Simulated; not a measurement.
# LuBr3: a trial structure relaxed

Aim: relax a trial structure of LuBr3 and see where it ends.

Program: an electronic-structure code. Level of theory: DFT PBE, scalar-relativistic, plane waves, PAW. These are calculated values, not measurements.

2 further runs of the same task are left out: 1 that didn't finish, 1 set aside as unsound or not needed.

## 1. The starting structure

The structure is cubic, space group Fm-3m (No. 225). Conventional cell: a = 8.569 Å, b = 8.569 Å, c = 8.569 Å, α = 90.00°, β = 90.00°, γ = 90.00°. Lu (site symmetry m-3m) is surrounded by 8 Br at 3.71 Å. Br (site symmetry m-3m) is surrounded by 8 Br at 3.71 Å. Around Br (site symmetry -43m) lie 4 Lu at 3.71 Å and 4 Br at 3.71 Å.

As a file:

```cif
data_structure
_symmetry_space_group_name_H-M 'Fm-3m'
_symmetry_Int_Tables_number 225
_cell_length_a 8.5686
_cell_length_b 8.5686
_cell_length_c 8.5686
_cell_angle_alpha 90.000
_cell_angle_beta 90.000
_cell_angle_gamma 90.000
_cell_volume 629.12
loop_
_atom_site_label
_atom_site_type_symbol
_atom_site_symmetry_multiplicity
_atom_site_Wyckoff_symbol
_atom_site_fract_x
_atom_site_fract_y
_atom_site_fract_z
_atom_site_occupancy
Lu1 Lu 4 a 0.00000 0.00000 0.00000 1
Br1 Br 4 b 0.50000 0.00000 0.00000 1
Br2 Br 8 c 0.25000 0.75000 0.75000 1
```

Recipe of the guess: species swapped into a database cell of GdMg3 (Fm-3m, No. 225), with Lu on the Gd sites and Br on the Mg sites. Lengths come from tabulated atomic sizes and are only a guess.

## 2. A first look at the guess

File input.yaml:

```yaml
crystal:
  lattice:
    - [0.0, 4.28431256, 4.28431256]
    - [4.28431256, 0.0, 4.28431256]
    - [4.28431256, 4.28431256, 0.0]
  atoms:
    - { symbol: Lu, position: [0.0, 0.0, 0.0] }
    - { symbol: Br, position: [0.5, 0.5, 0.5] }
    - { symbol: Br, position: [0.25, 0.25, 0.25] }
    - { symbol: Br, position: [0.75, 0.75, 0.75] }
basis:
  ecutwfc: 420
kpoints:
  mp_grid: { grid: [4, 4, 4] }
hamiltonian:
  xc: pbe
scf:
  occupations: { method: gaussian, width: 0.1 }
  lower_state_search: "off"
output:
  forces: true
  stress: true
  eigenvalues: true
```

Started as:

```bash
$ dft run input.yaml --threads 1 --pin off --max-ram 2560MiB --backend cpu --events-out ev --progress --plain --runs-dir out
```

What it wrote (excerpt; [...] marks lines left out):

```text
[...]
SCF converged after 8 iterations
Free energy (F): -23083.747908 eV
[...]
E sigma→0 (E₀):  -23083.746061 eV
Entropy (-TS):   -0.003694 eV (-0.924 meV/atom)
Fermi energy:    3.196266 eV
[...]
--- Forces (eV/Å), atoms counted from 1 ---
  atom   1  Lu     0.00000000    -0.00000000    -0.00000000
  atom   2  Br     0.00000000    -0.00000000    -0.00000000
  atom   3  Br    -0.00000000     0.00000000    -0.00000000
  atom   4  Br    -0.00000000    -0.00000000     0.00000000
[...]
--- Stress (GPa, compression-positive) ---
       -8.392686       0.000000       0.000000
       -0.000000      -8.392686       0.000000
       -0.000000       0.000000      -8.392686
  P = ⅓ Tr σ = -8.3927 GPa (-83.927 kbar)
--- Band table (eV; the first three rows and the last of 8) ---
  k-point 0: bands = ["-56.1242", "-26.6007", "-26.6007", "-26.6007", "-10.7074", "-10.4198", "-9.2929", "-4.7681", "-4.7681", "-4.7681", "-4.7644", "-4.7644", "-4.7644", "-4.7602", "0.8015", "0.8015", "0.8015", "1.4580", "1.4580", "1.4580", "2.6647", "2.6647", "2.6647", "3.0713", [...]
[...]
```

Run time: 5.1 s. Hardware: 1 thread of Intel Xeon at 2.50GHz (Skylake/Cascade Lake), shared host; peak memory 0.42 GiB.

The probe gives pressure -8.4 GPa, largest force 0.00 eV/Å, gap on this mesh none (metal). A guess like this is first relaxed loosely on the coarse mesh.

## 3. Rough relaxation on the coarse mesh

Changes to input.yaml since step 2:

```diff
@@ -23 +23,6 @@
   eigenvalues: true
+relax:
+  adjacent_minimum: "off"
+  f_tol: 0.04
+  max_steps: 70
+  cell: { stress_tol: 0.4 }
```

Started as:

```bash
$ dft run input.yaml --threads 1 --pin off --max-ram 2560MiB --backend cpu --events-out ev --progress --plain --runs-dir out
```

What it wrote:

```text
Warning: RAYON_NUM_THREADS=1 ignored (pool sized by the plan → 1); use --threads N
Engine: dft, x86_64-unknown-linux-gnu
Pseudopotentials: kind: paw
Pseudopotential: Lu, paw, valence charge 25, recommended cutoff 420 eV (normal), Lu.paw
Pseudopotential: Br, paw, valence charge 7, recommended cutoff 420 eV (normal), Br.paw
Functional definition: PBE
  parameter kappa = 0.804
  parameter beta = 0.06672455060314922
  exchange = pbe_x(kappa = kappa, mu = beta*pi^2/3)
  correlation = pbe_c(beta = beta)
Crystal: 4 atoms, lattice volume = 157.280 Å³
Basis set: ecut = 420 eV, 3119 PW (Γ), exchange–correlation on 90×90×90 points (8 copies of the dense FFT grid, shifted against one another)
Bands: 28, of which v1, the nominal top of the filled ones, is band 23 counted from 1 (22 counted from 0)
Symmetry: 48 space group operations
Space group: Fm-3m (ITA 225), of the structure as read, at distance tolerance 5.4e-5 Å
k-points: 8 of 64
Non-local potential: Lu, projectors of the file, l = 0: 3, l = 1: 2, l = 2: 2, l = 3: 3
Non-local potential: Br, projectors of the file, l = 0: 2, l = 1: 2, l = 2: 2
PAW form: soft (Blöchl's): semilocal exchange-correlation on the pseudo side does not see the compensation charge
PAW one-centre angular grid: Lu, 590 points (default); XC on 64 Gauss nodes
PAW one-centre angular grid: Br, 110 points (default); XC on 64 Gauss nodes
Initial density: superposition of atomic densities (neutral atoms: chi_scale 0, normalization atom), corrected by the library's trained network
Initial wavefunctions: pseudopotential atomic-orbital guess
Functional: x = pbe(κ = 0.804, μ = 0.2195149727645171), c = pbe(β = 0.06672455060314922)
SCF iter   1: F=—  HF=-23083.771609 eV  |F-HF|=—  |Δ(HF+E_count)|=         —  Δρ=4.95e-3  dr2=1.43e-1  ethr=1.77e-3  ⟨swp⟩=5.4  Hψ=828  notcnv=0
preconditioner: auto → Resta (q_TF=auto, 2.223 Å⁻¹)  ε∞=7.2  [insulator: Δε(μ)=0.860 eV  Ē_g=7.350 eV  σ=0.100 eV  W_gap=0.84  n_scr=26 (ndim 8)  ℏωp=18.3 eV  f_vac=0.000  D(μ)=0.71/eV (n_scr^D=0)  ε∞_Penn≈7.2]
SCF iter   2: F=—  HF=-23083.747538 eV  |F-HF|=—  |Δ(HF+E_count)|=   2.41e-2  Δρ=1.09e-3  dr2=3.50e-3  ethr=3.11e-4  ⟨swp⟩=1.8  Hψ=294  notcnv=0  defer=2
SCF iter   3: F=—  HF=-23083.747609 eV  |F-HF|=—  |Δ(HF+E_count)|=   7.12e-5  Δρ=5.62e-4  dr2=6.39e-4  ethr=7.61e-6  ⟨swp⟩=2.1  Hψ=341  notcnv=0  defer=4
SCF iter   4: F=—  HF=-23083.747915 eV  |F-HF|=—  |Δ(HF+E_count)|=   3.06e-4  Δρ=4.10e-4  dr2=1.67e-4  ethr=1.39e-6  ⟨swp⟩=2.0  Hψ=400  notcnv=0  defer=2
SCF iter   5: F=—  HF=-23083.747838 eV  |F-HF|=—  |Δ(HF+E_count)|=   7.72e-5  Δρ=6.74e-5  dr2=5.51e-6  ethr=3.64e-7  ⟨swp⟩=2.0  Hψ=386  notcnv=0  defer=4
SCF iter   6: F=—  HF=-23083.747908 eV  |F-HF|=—  |Δ(HF+E_count)|=   7.00e-5  Δρ=2.48e-5  dr2=8.25e-7  ethr=1.20e-8  ⟨swp⟩=2.5  Hψ=380  notcnv=0  defer=4
SCF iter   7: F=—  HF=-23083.747908 eV  |F-HF|=—  |Δ(HF+E_count)|=   4.28e-7  Δρ=7.19e-6  dr2=1.18e-7  ethr=1.79e-9  ⟨swp⟩=2.0  Hψ=390  notcnv=0  defer=4
SCF iter   8: F=-23083.747908 eV  HF=-23083.747908 eV  |F-HF|=4.11e-9  |Δ(HF+E_count)|=   9.20e-8  Δρ=1.77e-6  dr2=5.71e-9  ethr=2.17e-10  ⟨swp⟩=9.5  Hψ=1029  notcnv=0
SCF 1 converged in 8 iterations: F = -23083.747908 eV  dr2 = 5.71e-9
relax step   1: F+E_penalty+E_count = -23083.74790835 eV  Δ(F+E_penalty+E_count) = +0.000e0 eV  max|allowed force component| = 1.388e-17 eV/Å  Δτ_max = 0.0000 Å  P = -8.393 GPa  Ω = 157.280 Å³  (8 SCF iters, dr2 threshold 1.00e-7 eV, accepted)
Crystal: 4 atoms, lattice volume = 135.381 Å³
Basis set: ecut = 420 eV, 2685 PW (Γ), exchange–correlation on 90×90×90 points (8 copies of the dense FFT grid, shifted against one another)
Initial density: handed on by an earlier stage of this run
Initial wavefunctions: those handed on with the density
iter 1 solved again at ethr=1.04e-3 eV; its pass at ethr=3.10e-3 eV (dr2=4.79e-1 eV) is discarded
SCF iter   1: F=—  HF=-23085.004983 eV  |F-HF|=—  |Δ(HF+E_count)|=         —  Δρ=1.03e-2  dr2=4.79e-1  ethr=1.04e-3  ⟨swp⟩=1.0  Hψ=1308  notcnv=0
preconditioner: auto → Resta (q_TF=auto, 2.279 Å⁻¹)  ε∞=7.3  [insulator: Δε(μ)=0.893 eV  Ē_g=7.825 eV  σ=0.100 eV  W_gap=0.62  n_scr=26 (ndim 8)  ℏωp=19.7 eV  f_vac=0.000  D(μ)=0.65/eV (n_scr^D=0)  ε∞_Penn≈7.3]
SCF iter   2: F=—  HF=-23084.931974 eV  |F-HF|=—  |Δ(HF+E_count)|=   7.30e-2  Δρ=5.15e-3  dr2=1.12e-1  ethr=1.04e-3  ⟨swp⟩=2.0  Hψ=279  notcnv=0
SCF iter   3: F=—  HF=-23084.922511 eV  |F-HF|=—  |Δ(HF+E_count)|=   9.46e-3  Δρ=2.87e-3  dr2=1.71e-2  ethr=2.45e-4  ⟨swp⟩=2.0  Hψ=338  notcnv=0
SCF iter   4: F=—  HF=-23084.902363 eV  |F-HF|=—  |Δ(HF+E_count)|=   2.01e-2  Δρ=1.08e-3  dr2=2.53e-3  ethr=3.71e-5  ⟨swp⟩=2.4  Hψ=414  notcnv=0
SCF iter   5: F=—  HF=-23084.902986 eV  |F-HF|=—  |Δ(HF+E_count)|=   6.23e-4  Δρ=6.93e-4  dr2=1.17e-3  ethr=5.49e-6  ⟨swp⟩=2.0  Hψ=458  notcnv=0  defer=4
SCF iter   6: F=—  HF=-23084.902684 eV  |F-HF|=—  |Δ(HF+E_count)|=   3.02e-4  Δρ=2.24e-4  dr2=1.77e-4  ethr=2.55e-6  ⟨swp⟩=2.0  Hψ=328  notcnv=0  defer=5
SCF iter   7: F=—  HF=-23084.902732 eV  |F-HF|=—  |Δ(HF+E_count)|=   4.86e-5  Δρ=6.37e-5  dr2=1.59e-5  ethr=3.85e-7  ⟨swp⟩=2.1  Hψ=390  notcnv=0  defer=5
SCF iter   8: F=—  HF=-23084.902729 eV  |F-HF|=—  |Δ(HF+E_count)|=   3.01e-6  Δρ=4.55e-5  dr2=4.27e-6  ethr=3.47e-8  ⟨swp⟩=2.9  Hψ=409  notcnv=0  defer=5
SCF iter   9: F=-23084.902728 eV  HF=-23084.902728 eV  |F-HF|=9.66e-8  |Δ(HF+E_count)|=   1.01e-6  Δρ=6.92e-6  dr2=1.44e-7  ethr=8.70e-10  ⟨swp⟩=8.0  Hψ=1158  notcnv=0
the search or the solves at the SCF's close seem to have found levels that the self-consistency loop had missed (the run counts 1). By its estimate they hold under 1e-12 electrons; where the run keeps them, the occupations were computed again with them
SCF 2 converged in 9 iterations: F = -23084.902728 eV  dr2 = 1.44e-7
relax step   2: F+E_penalty+E_count = -23084.90272836 eV  Δ(F+E_penalty+E_count) = -1.155e0 eV  max|allowed force component| = 4.395e-17 eV/Å  Δτ_max = 0.0000 Å  P = -8.237 GPa  Ω = 135.381 Å³  energy of the carried Pulay correction = +2.397e-3 eV  (9 SCF iters, dr2 threshold 4.00e-7 eV, accepted)
Crystal: 4 atoms, lattice volume = 115.615 Å³
Basis set: ecut = 420 eV, 2229 PW (Γ), exchange–correlation on 90×90×90 points (8 copies of the dense FFT grid, shifted against one another)
iter 1 solved again at ethr=1.20e-3 eV; its pass at ethr=3.10e-3 eV (dr2=5.50e-1 eV) is discarded
SCF iter   1: F=—  HF=-23085.955080 eV  |F-HF|=—  |Δ(HF+E_count)|=         —  Δρ=1.22e-2  dr2=5.68e-1  ethr=1.20e-3  ⟨swp⟩=1.0  Hψ=1283  notcnv=0
preconditioner: auto → Resta (q_TF=auto, 2.340 Å⁻¹)  ε∞=7.5  [insulator: Δε(μ)=0.589 eV  Ē_g=8.319 eV  σ=0.100 eV  W_gap=1.00  n_scr=26 (ndim 8)  ℏωp=21.3 eV  f_vac=0.000  D(μ)=0.00/eV (n_scr^D=0)  ε∞_Penn≈7.5]
SCF iter   2: F=—  HF=-23085.834753 eV  |F-HF|=—  |Δ(HF+E_count)|=   1.20e-1  Δρ=4.22e-3  dr2=4.76e-2  ethr=1.20e-3  ⟨swp⟩=2.6  Hψ=328  notcnv=0
SCF iter   3: F=—  HF=-23085.820544 eV  |F-HF|=—  |Δ(HF+E_count)|=   1.42e-2  Δρ=2.27e-3  dr2=1.25e-2  ethr=1.03e-4  ⟨swp⟩=2.5  Hψ=352  notcnv=0
SCF iter   4: F=—  HF=-23085.814039 eV  |F-HF|=—  |Δ(HF+E_count)|=   6.51e-3  Δρ=1.51e-3  dr2=3.36e-3  ethr=2.71e-5  ⟨swp⟩=2.0  Hψ=384  notcnv=0
SCF iter   5: F=—  HF=-23085.813855 eV  |F-HF|=—  |Δ(HF+E_count)|=   1.84e-4  Δρ=2.99e-4  dr2=1.37e-4  ethr=7.31e-6  ⟨swp⟩=2.0  Hψ=472  notcnv=0  defer=7
SCF iter   6: F=—  HF=-23085.813832 eV  |F-HF|=—  |Δ(HF+E_count)|=   2.30e-5  Δρ=8.25e-5  dr2=6.07e-6  ethr=2.97e-7  ⟨swp⟩=3.0  Hψ=440  notcnv=0  defer=7
SCF iter   7: F=—  HF=-23085.813834 eV  |F-HF|=—  |Δ(HF+E_count)|=   2.24e-6  Δρ=3.02e-5  dr2=9.89e-7  ethr=1.32e-8  ⟨swp⟩=2.6  Hψ=405  notcnv=0  defer=7
SCF iter   8: F=-23085.813835 eV  HF=-23085.813835 eV  |F-HF|=1.13e-7  |Δ(HF+E_count)|=   8.27e-7  Δρ=7.02e-6  dr2=6.57e-8  ethr=8.70e-10  ⟨swp⟩=9.8  Hψ=1139  notcnv=0
SCF 3 converged in 8 iterations: F = -23085.813835 eV  dr2 = 6.57e-8
relax step   3: F+E_penalty+E_count = -23085.81383464 eV  Δ(F+E_penalty+E_count) = -9.111e-1 eV  max|allowed force component| = 5.204e-17 eV/Å  Δτ_max = 0.0000 Å  P = -5.989 GPa  Ω = 115.615 Å³  energy of the carried Pulay correction = +4.892e-3 eV  (8 SCF iters, dr2 threshold 4.00e-7 eV, accepted)
Crystal: 4 atoms, lattice volume = 97.874 Å³
Basis set: ecut = 420 eV, 1917 PW (Γ), exchange–correlation on 90×90×90 points (8 copies of the dense FFT grid, shifted against one another)
iter 1 solved again at ethr=1.42e-3 eV; its pass at ethr=3.10e-3 eV (dr2=6.54e-1 eV) is discarded
SCF iter   1: F=—  HF=-23086.368838 eV  |F-HF|=—  |Δ(HF+E_count)|=         —  Δρ=1.45e-2  dr2=6.49e-1  ethr=1.42e-3  ⟨swp⟩=1.0  Hψ=1228  notcnv=0
preconditioner: auto → none  [insulator: Δε(μ)=1.188 eV  Ē_g=8.899 eV  σ=0.100 eV  W_gap=1.00  n_scr=14 (ndim 8)  ℏωp=23.1 eV  f_vac=0.000  D(μ)=0.00/eV (n_scr^D=0)  ε∞_Penn≈7.8]
SCF iter   2: F=—  HF=-23086.215203 eV  |F-HF|=—  |Δ(HF+E_count)|=   1.54e-1  Δρ=5.62e-3  dr2=7.39e-2  ethr=1.41e-3  ⟨swp⟩=2.9  Hψ=350  notcnv=0
SCF iter   3: F=—  HF=-23086.198796 eV  |F-HF|=—  |Δ(HF+E_count)|=   1.64e-2  Δρ=2.40e-3  dr2=7.91e-3  ethr=1.61e-4  ⟨swp⟩=2.5  Hψ=392  notcnv=0
SCF iter   4: F=—  HF=-23086.188886 eV  |F-HF|=—  |Δ(HF+E_count)|=   9.91e-3  Δρ=1.22e-3  dr2=9.24e-4  ethr=1.72e-5  ⟨swp⟩=2.2  Hψ=390  notcnv=0
SCF iter   5: F=—  HF=-23086.189496 eV  |F-HF|=—  |Δ(HF+E_count)|=   6.10e-4  Δρ=2.20e-4  dr2=1.23e-4  ethr=2.01e-6  ⟨swp⟩=2.1  Hψ=466  notcnv=0  defer=8
SCF iter   6: F=—  HF=-23086.189547 eV  |F-HF|=—  |Δ(HF+E_count)|=   5.10e-5  Δρ=6.00e-5  dr2=7.97e-6  ethr=2.68e-7  ⟨swp⟩=2.1  Hψ=291  notcnv=0  defer=8
SCF iter   7: F=-23086.189545 eV  HF=-23086.189545 eV  |F-HF|=3.34e-7  |Δ(HF+E_count)|=   1.77e-6  Δρ=7.99e-6  dr2=1.40e-7  ethr=8.70e-10  ⟨swp⟩=9.8  Hψ=1384  notcnv=0
SCF 4 converged in 7 iterations: F = -23086.189545 eV  dr2 = 1.40e-7
relax step   4: F+E_penalty+E_count = -23086.18954455 eV  Δ(F+E_penalty+E_count) = -3.757e-1 eV  max|allowed force component| = 4.163e-17 eV/Å  Δτ_max = 0.0000 Å  P = +0.281 GPa  Ω = 97.874 Å³  energy of the carried Pulay correction = +7.461e-3 eV  (7 SCF iters, dr2 threshold 4.00e-7 eV, accepted)
Basis set: ecut = 420 eV, 1917 PW (Γ), exchange–correlation on 72×72×72 points (8 copies of the dense FFT grid, shifted against one another)
Initial wavefunctions: pseudopotential atomic-orbital guess (no wavefunctions were taken with the density)
iter 1 solved again at ethr=3.42e-8 eV; its pass at ethr=3.10e-3 eV (dr2=1.57e-5 eV) is discarded
SCF iter   1: F=—  HF=-23086.186057 eV  |F-HF|=—  |Δ(HF+E_count)|=         —  Δρ=1.73e-4  dr2=3.57e-6  ethr=3.42e-8  ⟨swp⟩=5.6  Hψ=2122  notcnv=0
preconditioner: auto → none  [insulator: Δε(μ)=1.785 eV  Ē_g=8.994 eV  σ=0.100 eV  W_gap=1.00  n_scr=14 (ndim 8)  ℏωp=23.1 eV  f_vac=0.000  D(μ)=0.00/eV (n_scr^D=0)  ε∞_Penn≈7.6]
SCF iter   2: F=—  HF=-23086.186072 eV  |F-HF|=—  |Δ(HF+E_count)|=   1.57e-5  Δρ=1.02e-4  dr2=2.52e-6  ethr=7.76e-9  ⟨swp⟩=3.0  Hψ=463  notcnv=0
SCF iter   3: F=—  HF=-23086.186075 eV  |F-HF|=—  |Δ(HF+E_count)|=   2.33e-6  Δρ=5.87e-5  dr2=4.08e-7  ethr=5.48e-9  ⟨swp⟩=3.8  Hψ=508  notcnv=0
SCF iter   4: F=—  HF=-23086.186077 eV  |F-HF|=—  |Δ(HF+E_count)|=   2.28e-6  Δρ=2.00e-5  dr2=4.50e-8  ethr=8.87e-10  ⟨swp⟩=2.0  Hψ=364  notcnv=0
iter 5 did not close the SCF: its close was put off for the readings that it lacked (scf_convergence_deferred on its scf_iter line)
SCF iter   5: F=-23086.186077 eV  HF=-23086.186077 eV  |F-HF|=1.34e-8  |Δ(HF+E_count)|=   3.16e-7  Δρ=4.12e-6  dr2=2.04e-9  ethr=9.78e-11  ⟨swp⟩=2.0  Hψ=398  notcnv=0
SCF iter   6: F=-23086.186077 eV  HF=-23086.186077 eV  |F-HF|=1.16e-10  |Δ(HF+E_count)|=   1.36e-8  Δρ=4.13e-7  dr2=2.38e-11  ethr=4.44e-12  ⟨swp⟩=4.9  Hψ=1261  notcnv=0
SCF 5 converged in 6 iterations: F = -23086.186077 eV  dr2 = 2.38e-11
relax step   5: F+E_penalty+E_count = -23086.18607739 eV  Δ(F+E_penalty+E_count) = +3.467e-3 eV  max|allowed force component| = 4.626e-17 eV/Å  Δτ_max = 0.0000 Å  P = +0.261 GPa  Ω = 97.874 Å³  stress off target by 2.61e-1 GPa  SCF on the basis re-selected at this cell (its energy is not comparable with the rows above)  (6 SCF iters)
basis re-selected at this cell: Δ(F+E_penalty+E_count) = +3.467e-3 eV, ΔP = -0.020 GPa vs the last step (what re-selecting the basis moved, of the pressure what is left beyond the Pulay correction that the steps carried, after the strain that the cell walked since its last selection, with what the two solves' SCF thresholds leave and, on support functions, any second-order correction that the steps lacked; it is no measure of the basis error at this ecutwfc). The dense FFT grid was sized anew with the basis: this SCF ran on 36×36×36 points, the steps before it on 45×45×45, so part of this shift can come from that change (see relax.cell in the input reference). This SCF's stress stands 2.61e-1 GPa from its target on what of the cell is left free (relax.cell.stress_tol is 4.00e-1 GPa) and its largest allowed force component is 4.63e-17 eV/Å (relax.f_tol is 4.00e-2 eV/Å): within both
SCF converged after 6 iterations
Free energy (F): -23086.186077 eV
Harris-Foulkes:  -23086.186077 eV  (|F-HF|=1.16e-10)
Internal energy: -23086.186077 eV  (E = F + TS)
E sigma→0 (E₀):  -23086.186077 eV
Fermi energy:    9.412183 eV
--- Per-component energies (eV) ---
  E_band       = -108.002608
  E_kinetic    = 812.794243
  E_local      = -8321.716844  (includes V_loc(G=0)·N_el)
  E_nonlocal   = 787.691471
  E_hartree    = 3428.946645
  E_xc         = -1010.290915
  E_vxc        = -567.438758  (∫ρ·V_xc dr)
  E_paw        = -14112.389691  (= ΣΔE_a)
  E_vpaw       = 322.773801  (= ΣTr[D̂ρ^β])
  E_aug_tail   = 0.000028  (compensation charges beyond the density's cutoff)
  E_ewald      = -4671.221015
  E_smearing   = -0.000000  (= −TS)
  E_closure    = 0.000000  (closes the sum)
  Σ components = -23086.186077   (vs F -23086.186077, Δ=0.00e0)
--- Forces (eV/Å), atoms counted from 1 ---
  atom   1  Lu    -0.00000000    -0.00000000    -0.00000000
  atom   2  Br     0.00000000    -0.00000000     0.00000000
  atom   3  Br    -0.00000000     0.00000000    -0.00000000
  atom   4  Br    -0.00000000     0.00000000    -0.00000000
  max |Σ_I F_I| component: 1.30e-16 eV/Å
--- Stress (GPa, compression-positive) ---
        0.260843      -0.000000      -0.000000
       -0.000000       0.260843       0.000000
        0.000000       0.000000       0.260843
  P = ⅓ Tr σ = 0.2608 GPa (2.608 kbar)
--- Band table (eV; the first three rows and the last of 8) ---
  k-point 0: bands = ["-48.9035", "-19.4576", "-19.4576", "-19.4576", "-7.1067", "-5.7143", "-4.3521", "2.4141", "2.4141", "2.4141", "2.4333", "2.4333", "2.4333", "2.4458", "4.4528", "4.4528", "4.4528", "5.5326", "5.5326", "5.5326", "7.6137", "7.6137", "7.6137", "10.3017", "10.3017", "10.3360", "13.1084", "13.1084"]
  k-point 1: bands = ["-48.9034", "-19.4611", "-19.4580", "-19.4580", "-6.8515", "-5.8575", "-4.5646", "2.4175", "2.4175", "2.4229", "2.4302", "2.4302", "2.4324", "2.4334", "4.2776", "4.3724", "4.3724", "5.4785", "5.4785", "5.8505", "7.4686", "7.6623", "7.6623", "11.1119", "11.1119", "11.7549", "12.3721", "12.9007"]
  k-point 2: bands = ["-48.9034", "-19.4647", "-19.4584", "-19.4584", "-6.3525", "-6.2189", "-4.7982", "2.4195", "2.4195", "2.4236", "2.4295", "2.4295", "2.4316", "2.4334", "4.0561", "4.2666", "4.2666", "5.4774", "5.4774", "5.9105", "7.7448", "7.7448", "8.2525", "11.5516", "11.9641", "11.9641", "12.4665", "12.7812"]
  k-point 7: bands = ["-48.9034", "-19.4623", "-19.4623", "-19.4597", "-6.1537", "-6.1537", "-5.1163", "2.4133", "2.4221", "2.4236", "2.4263", "2.4263", "2.4278", "2.4278", "3.0450", "4.6111", "4.6111", "4.8276", "6.5578", "6.9284", "7.7881", "7.9787", "7.9787", "11.2255", "11.4856", "11.8580", "11.8580", "12.1502"]
--- Relaxed structure (4 steps of the walk, 4 accepted, 1 SCFs on fresh bases) ---
  F+E_penalty+E_count = -23086.18607739 eV   max|allowed force component| = 4.626e-17 eV/Å   (the final SCF, on the basis selected at the relaxed cell)
  cell:  # Å, volume = 97.8736 Å³
    - [-1.512688572265877e-34, 3.6577318481000005, 3.657731848100001]
    - [3.6577318481000005, -1.3853042714434885e-33, 3.657731848100001]
    - [3.6577318481000005, 3.6577318481000005, -6.6399066803670645e-34]
  atoms:
    - { symbol: Lu, position: [-1.3374708424187373e-34, 1.228600130519444e-34, 1.6383286161619456e-34] }
    - { symbol: Br, position: [0.49999999999999994, 0.49999999999999994, 0.5] }
    - { symbol: Br, position: [0.24999999999999997, 0.24999999999999997, 0.25] }
    - { symbol: Br, position: [0.7499999999999999, 0.7499999999999999, 0.7500000000000001] }
```

It took 27 s on 1 thread of Intel Xeon at 2.50GHz (Skylake/Cascade Lake), shared host; peak memory 0.44 GiB.

The steps of the relaxation:

```csv
step,energy from step 1 (eV/cell),largest force component (eV/Å),pressure (GPa),volume (Å³)
1,0.0000,0.0000,-8.39,157.28
2,-1.1548,0.0000,-8.24,135.38
3,-2.0659,0.0000,-5.99,115.62
4,-2.4416,0.0000,0.28,97.87
5,-2.4382,0.0000,0.26,97.87
```

Step 1 is the start. Step 5 repeats the geometry before it on a plane-wave basis chosen anew for that cell, so its energy need not be comparable with the rows above.

Lengths and angles in the start's conventional setting:

|  | before | after | change |
| --- | --- | --- | --- |
| a (Å) | 8.569 | 7.315 | -14.6 % |
| b (Å) | 8.569 | 7.315 | -14.6 % |
| c (Å) | 8.569 | 7.315 | -14.6 % |
| volume (Å³/atom) | 39.32 | 24.47 | -37.8 % |
| shortest distance (Å) | 3.710 | 3.168 | -14.6 % |
| space group (0.01 Å) | Fm-3m | Fm-3m | same |

The run keeps the 48 symmetry operations of the start, so it could not have lowered the symmetry.

[end of part 1 of 2]
